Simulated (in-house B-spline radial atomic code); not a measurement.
**No³⁺: excited configurations**

Wanted: excitation energies of No³⁺ as differences of total energies (ΔSCF).

Program: in-house B-spline radial atomic code version 1. Level of theory: scalar-relativistic (spin-free one-electron X2C) HSE06, spin-polarised, spherical density, exact exchange averaged over the configuration, Fermi nucleus, basis-set limit. These are calculated values, not measurements, unless marked.

**1. Starting point**

```
element       : nobelium (Z = 102)
charge        : +3
electrons     : 99
configuration : [Rn] 5f13
Hamiltonian   : scalar-relativistic (X2C)
nucleus       : Fermi, rms radius 5.899 fm
```

Outer shells as boxes (Hund's rule):

[Rn] 5f13
```
[Rn] core
5f [↑↓][↑↓][↑↓][↑↓][↑↓][↑↓][↑ ]
```

Where spins are not typed, each open shell is filled with up spins first.

**2. The reference configuration**

Settings of the run:

```ini
Z = 102
electrons = 99.0
configuration = [Rn] 5f13
hamiltonian = x2c
method = hse06
spin_polarised = True
nucleus = fermi
rms_radius = 5.8989240695087215
mass_number = 259
atomic_mass = 259.100998364
speed_of_light = 137.035999084
exact_exchange = averaged over the configuration
```

Started as:

```bash
python run_scf.py task.json out
```

One command runs all members of the session, one after another, from task.json.

The program writes no log. Results of the run, from its result record (rounded, main fields):

```text
{
  "status": "converged",
  "scf [iteration, energy, orbital gradient]": [
    [1, -36591.1577916, 2.22],
    [2, -36594.8656368, 0.334],
    [3, -36597.5230081, 0.104],
    [4, -36597.6280728, 0.0329],
    [5, -36597.6321451, 0.0139],
    [6, -36597.6327595, 0.0121],
    [7, -36597.6377824, 0.000961],
    [8, -36597.6378085, 7.38e-05],
    [9, -36597.6378086, 2.23e-06],
    [10, -36597.6378086, 6.94e-07]
  ],
  "energy [hartree]": {"total": -36597.6378086, "kinetic": 47871.9835263, "nuclear": -97283.3946336, "coulomb": 13405.7350684, "exact_exchange": -143.839286665, "xc": -448.122482999},
  "orbitals [hartree, bohr; first row names the columns]": [
    ["name", "occ", "eps", "<r>", "<r^2>", "<1/r>", "r_max"],
    ["1s up", 1.0, -5492.1638, 0.010606, 0.00016653, 179.64, 0.0055026],
    ["1s down", 1.0, -5492.1638, 0.010606, 0.00016653, 179.64, 0.0055026],
    ["2s up", 1.0, -1072.0173, 0.047535, 0.0027571, 43.823, 0.040577],
    ["2s down", 1.0, -1072.017, 0.047535, 0.002757, 43.823, 0.040577],
    ["2p up", 3.0, -863.90268, 0.04588, 0.0026052, 28.612, 0.035059],
    ["2p down", 3.0, -863.90243, 0.04588, 0.0026052, 28.612, 0.035059],
    ["3s up", 1.0, -280.97089, 0.12523, 0.018132, 15.103, 0.11672],
    ["3s down", 1.0, -280.96359, 0.12523, 0.018131, 15.103, 0.11672],
    ["3p up", 3.0, -224.15276, 0.13128, 0.02014, 11.159, 0.12125],
    ["3p down", 3.0, -224.14462, 0.13128, 0.02014, 11.159, 0.12125],
    ["3d up", 5.0, -178.24218, 0.12152, 0.01726, 9.8559, 0.10024],
    ["3d down", 5.0, -178.23464, 0.12151, 0.017259, 9.8561, 0.10024],
    ["4s up", 1.0, -76.91491, 0.27, 0.082484, 6.2942, 0.25911],
    ["4s down", 1.0, -76.910559, 0.27001, 0.082486, 6.2939, 0.25911],
    ["4p up", 3.0, -58.264576, 0.2937, 0.098136, 4.9587, 0.28023],
    ["4p down", 3.0, -58.260983, 0.2937, 0.098133, 4.9585, 0.28023],
    ["4d up", 5.0, -40.917929, 0.30543, 0.10732, 4.3609, 0.28437],
    ["4d down", 5.0, -40.913733, 0.30542, 0.1073, 4.3609, 0.28438],
    ["5s up", 1.0, -18.809462, 0.54763, 0.33548, 2.7958, 0.52568],
    ["5s down", 1.0, -18.7871, 0.5474, 0.33521, 2.7976, 0.52555],
    ["5p up", 3.0, -12.745708, 0.61873, 0.42991, 2.2552, 0.58648],
    ["5p down", 3.0, -12.716479, 0.61843, 0.42951, 2.2566, 0.58628],
    ["4f up", 7.0, -24.244423, 0.29463, 0.10062, 3.9948, 0.24239],
    ["4f down", 7.0, -24.235909, 0.29468, 0.10066, 3.9942, 0.24243],
    ["5d up", 5.0, -6.7589975, 0.71698, 0.58391, 1.8663, 0.65579],
    ["5d down", 5.0, -6.7210277, 0.71667, 0.58346, 1.8674, 0.65548],
    ["6s up", 1.0, -3.5537738, 1.2003, 1.6103, 1.1477, 1.098],
    ["6s down", 1.0, -3.5304256, 1.2023, 1.616, 1.1449, 1.0988],
    ["6p up", 3.0, -2.0877371, 1.4947, 2.5099, 0.8697, 1.3254],
    ["6p down", 3.0, -2.0720103, 1.4992, 2.5251, 0.86638, 1.3278],
    ["5f up", 7.0, -1.4278777, 1.0023, 1.2119, 1.3211, 0.78107],
    ["5f down", 6.0, -1.401081, 1.0061, 1.2234, 1.3182, 0.78116]
  ],
  "sum_r [bohr^k]": {"-1": 1018.643, "1": 48.53821, "2": 46.82781}
}
```

Wall time 3.4 s (1 thread, shared host).

**3. Configuration [Rn] 5f12 7s1**

The settings differ from step 2 so:

```diff
@@ -2,3 +2,3 @@
 electrons = 99.0
-configuration = [Rn] 5f13
+configuration = [Rn] 5f12 7s1
 hamiltonian = x2c
```

Results of the run:

```text
{
  "status": "converged",
  "iterations": 10,
  "energy [hartree]": {"total": -36597.1666122, "kinetic": 47872.8409773, "nuclear": -97253.7564366, "coulomb": 13375.1258677, "exact_exchange": -143.654786041, "xc": -447.722234574},
  "orbitals [hartree, bohr; first row names the columns]": [
    ["name", "occ", "eps", "<r>"],
    ["1s up", 1.0, -5492.4659, 0.010606],
    ["1s down", 1.0, -5492.4645, 0.010606],
    ["2s up", 1.0, -1072.3357, 0.047535],
    ["2s down", 1.0, -1072.3344, 0.047535],
    ["2p up", 3.0, -864.22034, 0.045881],
    ["2p down", 3.0, -864.21945, 0.04588],
    ["3s up", 1.0, -281.30744, 0.12524],
    ["3s down", 1.0, -281.29158, 0.12523],
    ["3p up", 3.0, -224.48936, 0.13129],
    ["3p down", 3.0, -224.47213, 0.13128],
    ["3d up", 5.0, -178.57793, 0.12152],
    ["3d down", 5.0, -178.56202, 0.12151],
    ["4s up", 1.0, -77.248284, 0.26999],
    ["4s down", 1.0, -77.238171, 0.27],
    ["4p up", 3.0, -58.596422, 0.2937],
    ["4p down", 3.0, -58.588322, 0.29369],
    ["4d up", 5.0, -41.249774, 0.30543],
    ["4d down", 5.0, -41.240465, 0.3054],
    ["5s up", 1.0, -19.147574, 0.54748],
    ["5s down", 1.0, -19.099361, 0.54704],
    ["5p up", 3.0, -13.080245, 0.61832],
    ["5p down", 3.0, -13.018734, 0.61768],
    ["4f up", 7.0, -24.579413, 0.29461],
    ["4f down", 7.0, -24.561292, 0.29466],
    ["5d up", 5.0, -7.0851023, 0.71519],
    ["5d down", 5.0, -7.0056266, 0.71455],
    ["6s up", 1.0, -3.8080239, 1.185],
    ["6s down", 1.0, -3.7541226, 1.1891],
    ["6p up", 3.0, -2.2922403, 1.4652],
    ["6p down", 3.0, -2.2511851, 1.4656],
    ["5f up", 7.0, -1.7144698, 0.97379],
    ["5f down", 5.0, -1.6563253, 0.97766],
    ["7s up", 1.0, -1.0313872, 2.7846]
  ],
  "sum_r [bohr^k]": {"-1": 1018.356, "1": 49.73359, "2": 52.46174},
  "energy_minus_base [hartree]": 0.471196382
}
```

Run time: 3.4 s. Hardware: 1 thread, shared host.

energy_minus_base is the energy less that of the reference run.

**4. Run with [Xe] 4f14 5d10 5f13 6s2 6p5 6f1**

The settings differ from step 3 so:

```diff
@@ -2,3 +2,3 @@
 electrons = 99.0
-configuration = [Rn] 5f12 7s1
+configuration = [Xe] 4f14 5d10 5f13 6s2 6p5 6f1
 hamiltonian = x2c
```

Results of the run:

```text
{
  "status": "converged",
  "iterations": 11,
  "energy [hartree]": {"total": -36595.8883505, "kinetic": 47869.7796907, "nuclear": -97249.8665066, "coulomb": 13375.6634248, "exact_exchange": -143.663753427, "xc": -447.801205955},
  "orbitals [hartree, bohr; first row names the columns]": [
    ["name", "occ", "eps", "<r>"],
    ["1s up", 1.0, -5492.4924, 0.010606],
    ["1s down", 1.0, -5492.4898, 0.010606],
    ["2s up", 1.0, -1072.3328, 0.047535],
    ["2s down", 1.0, -1072.3313, 0.047534],
    ["2p up", 3.0, -864.21913, 0.04588],
    ["2p down", 3.0, -864.21656, 0.04588],
    ["3s up", 1.0, -281.27641, 0.12523],
    ["3s down", 1.0, -281.2674, 0.12523],
    ["3p up", 3.0, -224.45836, 0.13128],
    ["3p down", 3.0, -224.4481, 0.13128],
    ["3d up", 5.0, -178.54775, 0.12152],
    ["3d down", 5.0, -178.53884, 0.12151],
    ["4s up", 1.0, -77.220683, 0.27],
    ["4s down", 1.0, -77.213243, 0.27001],
    ["4p up", 3.0, -58.57049, 0.2937],
    ["4p down", 3.0, -58.563581, 0.2937],
    ["4d up", 5.0, -41.223661, 0.30543],
    ["4d down", 5.0, -41.216938, 0.30541],
    ["5s up", 1.0, -19.116486, 0.54767],
    ["5s down", 1.0, -19.086814, 0.54751],
    ["5p up", 3.0, -13.053956, 0.61885],
    ["5p down", 3.0, -13.01812, 0.61869],
    ["4f up", 7.0, -24.549443, 0.29463],
    ["4f down", 7.0, -24.538849, 0.29468],
    ["5d up", 5.0, -7.0697431, 0.71721],
    ["5d down", 5.0, -7.02495, 0.71617],
    ["5f up", 7.0, -1.7344668, 0.98927],
    ["5f down", 6.0, -1.6905874, 0.98755],
    ["6s up", 1.0, -3.8617156, 1.1931],
    ["6s down", 1.0, -3.7839478, 1.1922],
    ["6p up", 3.0, -2.3686734, 1.4671],
    ["6p down", 2.0, -2.3111206, 1.472],
    ["6f up", 1.0, -0.44175968, 4.4226]
  ],
  "sum_r [bohr^k]": {"-1": 1018.315, "1": 51.10462, "2": 64.93715},
  "energy_minus_base [hartree]": 1.7494581
}
```

Wall time 3.8 s (1 thread, shared host).

**5. [Xe] 4f14 5d10 5f13 6s2 6p5 7s1**

The settings differ from step 4 so:

```diff
@@ -2,3 +2,3 @@
 electrons = 99.0
-configuration = [Xe] 4f14 5d10 5f13 6s2 6p5 6f1
+configuration = [Xe] 4f14 5d10 5f13 6s2 6p5 7s1
 hamiltonian = x2c
```

Results of the run:

```text
{
  "status": "converged",
  "iterations": 10,
  "energy [hartree]": {"total": -36596.5145861, "kinetic": 47870.9756192, "nuclear": -97263.1100362, "coulomb": 13387.2143532, "exact_exchange": -143.696815338, "xc": -447.897707025},
  "orbitals [hartree, bohr; first row names the columns]": [
    ["name", "occ", "eps", "<r>"],
    ["1s up", 1.0, -5492.3695, 0.010606],
    ["1s down", 1.0, -5492.3656, 0.010606],
    ["2s up", 1.0, -1072.2137, 0.047535],
    ["2s down", 1.0, -1072.2114, 0.047535],
    ["2p up", 3.0, -864.0997, 0.04588],
    ["2p down", 3.0, -864.09679, 0.04588],
    ["3s up", 1.0, -281.15965, 0.12523],
    ["3s down", 1.0, -281.15015, 0.12523],
    ["3p up", 3.0, -224.34125, 0.13128],
    ["3p down", 3.0, -224.33092, 0.13128],
    ["3d up", 5.0, -178.43054, 0.12152],
    ["3d down", 5.0, -178.42162, 0.12151],
    ["4s up", 1.0, -77.104354, 0.27],
    ["4s down", 1.0, -77.095942, 0.27001],
    ["4p up", 3.0, -58.45372, 0.2937],
    ["4p down", 3.0, -58.446262, 0.2937],
    ["4d up", 5.0, -41.106867, 0.30543],
    ["4d down", 5.0, -41.099669, 0.30541],
    ["5s up", 1.0, -19.000828, 0.54763],
    ["5s down", 1.0, -18.969964, 0.5475],
    ["5p up", 3.0, -12.937224, 0.61888],
    ["5p down", 3.0, -12.90113, 0.61867],
    ["4f up", 7.0, -24.432613, 0.29464],
    ["4f down", 7.0, -24.421812, 0.29468],
    ["5d up", 5.0, -6.952857, 0.71725],
    ["5d down", 5.0, -6.907627, 0.71614],
    ["5f up", 7.0, -1.6191714, 0.99308],
    ["5f down", 6.0, -1.5737557, 0.98965],
    ["6s up", 1.0, -3.7503527, 1.1935],
    ["6s down", 1.0, -3.6666867, 1.1931],
    ["6p up", 3.0, -2.2618244, 1.4782],
    ["6p down", 2.0, -2.1976566, 1.4774],
    ["7s up", 1.0, -1.0269101, 2.7967]
  ],
  "sum_r [bohr^k]": {"-1": 1018.448, "1": 49.5636, "2": 52.10417},
  "energy_minus_base [hartree]": 1.12322255
}
```

Wall time 3.5 s (1 thread, shared host).

**6. Configuration [Xe] 4f14 5d9 5f13 6s2 6p6 7f1**

The settings differ from step 5 so:

```diff
@@ -2,3 +2,3 @@
 electrons = 99.0
-configuration = [Xe] 4f14 5d10 5f13 6s2 6p5 7s1
+configuration = [Xe] 4f14 5d9 5f13 6s2 6p6 7f1
 hamiltonian = x2c
```

Results of the run:

```text
{
  "status": "converged",
  "iterations": 10,
  "energy [hartree]": {"total": -36591.0281784, "kinetic": 47865.8857406, "nuclear": -97209.3512893, "coulomb": 13343.2057708, "exact_exchange": -143.381643436, "xc": -447.386757019},
  "orbitals [hartree, bohr; first row names the columns]": [
    ["name", "occ", "eps", "<r>"],
    ["1s up", 1.0, -5492.8988, 0.010606],
    ["1s down", 1.0, -5492.8986, 0.010606],
    ["2s up", 1.0, -1072.7585, 0.047534],
    ["2s down", 1.0, -1072.7452, 0.047534],
    ["2p up", 3.0, -864.64443, 0.045879],
    ["2p down", 3.0, -864.63147, 0.045879],
    ["3s up", 1.0, -281.66566, 0.12523],
    ["3s down", 1.0, -281.65143, 0.12523],
    ["3p up", 3.0, -224.84689, 0.13128],
    ["3p down", 3.0, -224.83099, 0.13128],
    ["3d up", 5.0, -178.94268, 0.12151],
    ["3d down", 5.0, -178.92243, 0.12151],
    ["4s up", 1.0, -77.596598, 0.26997],
    ["4s down", 1.0, -77.578259, 0.26999],
    ["4p up", 3.0, -58.943667, 0.29367],
    ["4p down", 3.0, -58.927573, 0.29367],
    ["4d up", 5.0, -41.59693, 0.30537],
    ["4d down", 5.0, -41.576139, 0.30544],
    ["5s up", 1.0, -19.467072, 0.54699],
    ["5s down", 1.0, -19.38469, 0.54646],
    ["5p up", 3.0, -13.387863, 0.61725],
    ["5p down", 3.0, -13.284513, 0.6169],
    ["4f up", 7.0, -24.92167, 0.29455],
    ["4f down", 7.0, -24.899486, 0.29455],
    ["5d up", 5.0, -7.3748364, 0.71272],
    ["5d down", 4.0, -7.2850184, 0.7131],
    ["5f up", 7.0, -1.968533, 0.95876],
    ["5f down", 6.0, -1.8992771, 0.96874],
    ["6s up", 1.0, -4.0287634, 1.1803],
    ["6s down", 1.0, -3.9902028, 1.1846],
    ["6p up", 3.0, -2.4962976, 1.4483],
    ["6p down", 3.0, -2.4729747, 1.4541],
    ["7f up", 1.0, -0.29725872, 7.6176]
  ],
  "sum_r [bohr^k]": {"-1": 1017.92, "1": 54.54984, "2": 109.2262},
  "energy_minus_base [hartree]": 6.60963021
}
```

Wall time 3.8 s (1 thread, shared host).

**7. Run with [Xe] 4f14 5d9 5f13 6s2 6p6 7d1**

The settings differ from step 6 so:

```diff
@@ -2,3 +2,3 @@
 electrons = 99.0
-configuration = [Xe] 4f14 5d9 5f13 6s2 6p6 7f1
+configuration = [Xe] 4f14 5d9 5f13 6s2 6p6 7d1
 hamiltonian = x2c
```

Results of the run:

```text
{
  "status": "converged",
  "iterations": 10,
  "energy [hartree]": {"total": -36591.2538217, "kinetic": 47866.1051112, "nuclear": -97217.0321436, "coulomb": 13350.4907288, "exact_exchange": -143.38613625, "xc": -447.431381855},
  "orbitals [hartree, bohr; first row names the columns]": [
    ["name", "occ", "eps", "<r>"],
    ["1s up", 1.0, -5492.8233, 0.010606],
    ["1s down", 1.0, -5492.8231, 0.010606],
    ["2s up", 1.0, -1072.6833, 0.047534],
    ["2s down", 1.0, -1072.6697, 0.047534],
    ["2p up", 3.0, -864.5692, 0.045879],
    ["2p down", 3.0, -864.55599, 0.045879],
    ["3s up", 1.0, -281.59138, 0.12523],
    ["3s down", 1.0, -281.57718, 0.12523],
    ["3p up", 3.0, -224.77262, 0.13128],
    ["3p down", 3.0, -224.75675, 0.13128],
    ["3d up", 5.0, -178.86838, 0.12151],
    ["3d down", 5.0, -178.84805, 0.12151],
    ["4s up", 1.0, -77.52262, 0.26997],
    ["4s down", 1.0, -77.504108, 0.26999],
    ["4p up", 3.0, -58.869694, 0.29367],
    ["4p down", 3.0, -58.853434, 0.29367],
    ["4d up", 5.0, -41.523013, 0.30537],
    ["4d down", 5.0, -41.501999, 0.30544],
    ["5s up", 1.0, -19.393468, 0.54699],
    ["5s down", 1.0, -19.310733, 0.54646],
    ["5p up", 3.0, -13.314141, 0.61724],
    ["5p down", 3.0, -13.210552, 0.6169],
    ["4f up", 7.0, -24.847713, 0.29455],
    ["4f down", 7.0, -24.825452, 0.29455],
    ["5d up", 5.0, -7.3009812, 0.71272],
    ["5d down", 4.0, -7.210947, 0.71308],
    ["5f up", 7.0, -1.8952035, 0.95931],
    ["5f down", 6.0, -1.8253631, 0.96946],
    ["6s up", 1.0, -3.9568383, 1.1808],
    ["6s down", 1.0, -3.9160392, 1.1851],
    ["6p up", 3.0, -2.4261167, 1.4485],
    ["6p down", 3.0, -2.4005612, 1.4561],
    ["7d up", 1.0, -0.50301855, 4.8404]
  ],
  "sum_r [bohr^k]": {"-1": 1017.995, "1": 51.7883, "2": 69.67309},
  "energy_minus_base [hartree]": 6.3839869
}
```

Wall time 3.7 s (1 thread, shared host).

**8. Run with [Rn] 5f12 6f1**

The settings differ from step 7 so:

```diff
@@ -2,3 +2,3 @@
 electrons = 99.0
-configuration = [Xe] 4f14 5d9 5f13 6s2 6p6 7d1
+configuration = [Rn] 5f12 6f1
 hamiltonian = x2c
```

Results of the run:

```text
{
  "status": "converged",
  "iterations": 10,
  "energy [hartree]": {"total": -36596.5367874, "kinetic": 47871.6486805, "nuclear": -97240.3370753, "coulomb": 13363.3964184, "exact_exchange": -143.621065791, "xc": -447.623745182},
  "orbitals [hartree, bohr; first row names the columns]": [
    ["name", "occ", "eps", "<r>"],
    ["1s up", 1.0, -5492.5905, 0.010606],
    ["1s down", 1.0, -5492.5906, 0.010606],
    ["2s up", 1.0, -1072.4567, 0.047535],
    ["2s down", 1.0, -1072.4562, 0.047535],
    ["2p up", 3.0, -864.34165, 0.04588],
    ["2p down", 3.0, -864.34113, 0.04588],
    ["3s up", 1.0, -281.42625, 0.12524],
    ["3s down", 1.0, -281.41091, 0.12523],
    ["3p up", 3.0, -224.60853, 0.13129],
    ["3p down", 3.0, -224.59139, 0.13128],
    ["3d up", 5.0, -178.69718, 0.12152],
    ["3d down", 5.0, -178.6813, 0.12151],
    ["4s up", 1.0, -77.36662, 0.26999],
    ["4s down", 1.0, -77.357512, 0.27],
    ["4p up", 3.0, -58.71519, 0.2937],
    ["4p down", 3.0, -58.70767, 0.29369],
    ["4d up", 5.0, -41.368564, 0.30543],
    ["4d down", 5.0, -41.359755, 0.3054],
    ["5s up", 1.0, -19.265118, 0.54752],
    ["5s down", 1.0, -19.218188, 0.54704],
    ["5p up", 3.0, -13.198781, 0.61829],
    ["5p down", 3.0, -13.137627, 0.61769],
    ["4f up", 7.0, -24.698247, 0.29461],
    ["4f down", 7.0, -24.680364, 0.29466],
    ["5d up", 5.0, -7.2036518, 0.71513],
    ["5d down", 5.0, -7.1247198, 0.71456],
    ["6s up", 1.0, -3.9205354, 1.1846],
    ["6s down", 1.0, -3.8727741, 1.1882],
    ["6p up", 3.0, -2.4000714, 1.4544],
    ["6p down", 3.0, -2.3659261, 1.4604],
    ["5f up", 7.0, -1.8313192, 0.97054],
    ["5f down", 5.0, -1.7747533, 0.97575],
    ["6f up", 1.0, -0.44272771, 4.4037]
  ],
  "sum_r [bohr^k]": {"-1": 1018.222, "1": 51.27038, "2": 65.19793},
  "energy_minus_base [hartree]": 1.10102124
}
```

Run time: 3.4 s. Hardware: 1 thread, shared host.

**9. All configurations in order**

| net move | configuration | 2|M_S|+1 | energy above the reference (eV) | largest <r> (bohr) |
| --- | --- | --- | --- | --- |
| 5f → 7s | [Rn] 5f12 7s1 | 4 | 12.822 | 2.78 |
| 5f → 6f | [Rn] 5f12 6f1 | 4 | 29.960 | 4.40 |
| 6p → 7s | [Xe] 4f14 5d10 5f13 6s2 6p5 7s1 | 4 | 30.564 | 2.80 |
| 6p → 6f | [Xe] 4f14 5d10 5f13 6s2 6p5 6f1 | 4 | 47.605 | 4.42 |
| 5d → 7d | [Xe] 4f14 5d9 5f13 6s2 6p6 7d1 | 4 | 173.72 | 4.84 |
| 5d → 7f | [Xe] 4f14 5d9 5f13 6s2 6p6 7f1 | 4 | 179.86 | 7.62 |

What this shows: At the bottom stands 5f → 7s (12.822 eV), at the top 5d → 7f (179.86 eV). 2 of them lie more than 60 % above minus the reference's highest level (38.125 eV), in the range where a state can decay by emitting an electron. The reference has 2|M_S|+1 = 2; 6 of the configurations differ from it in spin. These are spherical averages at the typed spins, not spectroscopic levels.
